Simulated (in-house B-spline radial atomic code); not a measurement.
# Og⁴⁺: ionisation energy by several methods

The task here is to estimate one member of a computed series from the others.

Program: in-house B-spline radial atomic code version 1. Level of theory: non-relativistic, several functionals, spin-polarised, exact exchange averaged over the configuration; spherical all-electron atom at the radial basis limit. These are calculated values, not measurements, unless marked.

### Starting point

* element: oganesson (Z = 118)
* charge: +4
* electrons: 114
* configuration: [Rn] 5f14 6d10 7s2 7p2
* nucleus: point

Outer shells as boxes (Hund's rule):

[Rn] 5f14 6d10 7s2 7p2
```
[Rn] core
5f [↑↓][↑↓][↑↓][↑↓][↑↓][↑↓][↑↓]
6d [↑↓][↑↓][↑↓][↑↓][↑↓]
7s [↑↓]
7p [↑ ][↑ ][  ]
```

Where spins are not typed, each open shell is filled with up spins first.

The configuration is taken from the isoelectronic series, and need not be the lowest at this charge.

Set-up of the first run:

Settings, as recorded:

```ini
Z = 118
electrons = 114.0
configuration = [Rn] 5f14 6d10 7s2 7p2
hamiltonian = nr
method = hse06
spin_polarised = True
exact_exchange = averaged over the configuration
```

On the command line:

```bash
> python run_scf.py task.json out
```

One command runs all members of the session, one after another, from task.json.

Steps of the session up to this table: HSE06, a range-separated hybrid; B3LYP, a global hybrid; ωB97X, a range-separated hybrid; r2SCAN0, a global hybrid; TPSSh, a global hybrid; B97-1, a global hybrid.

One table of the session follows, with a row left open; its other results are not shown here.

```
 method  ΔSCF (eV)
  B3LYP          ?
r2SCAN0     45.202
  TPSSh     44.984
  B97-1     44.877
  HSE06     45.020
  ωB97X     44.784
```

Q: Estimate the row for B3LYP from the others.

**Answer.** ΔSCF (eV): 45.057. In the column «ΔSCF (eV)» it lies between HSE06 (45.020) and r2SCAN0 (45.202).

Caveats from the session: Relativistic terms that a run leaves out are large in so heavy an atom.

Run times: 6 timed runs behind this took 0.41 to 2.9 s of wall time each (median 0.54 s), on one thread (processor not recorded).
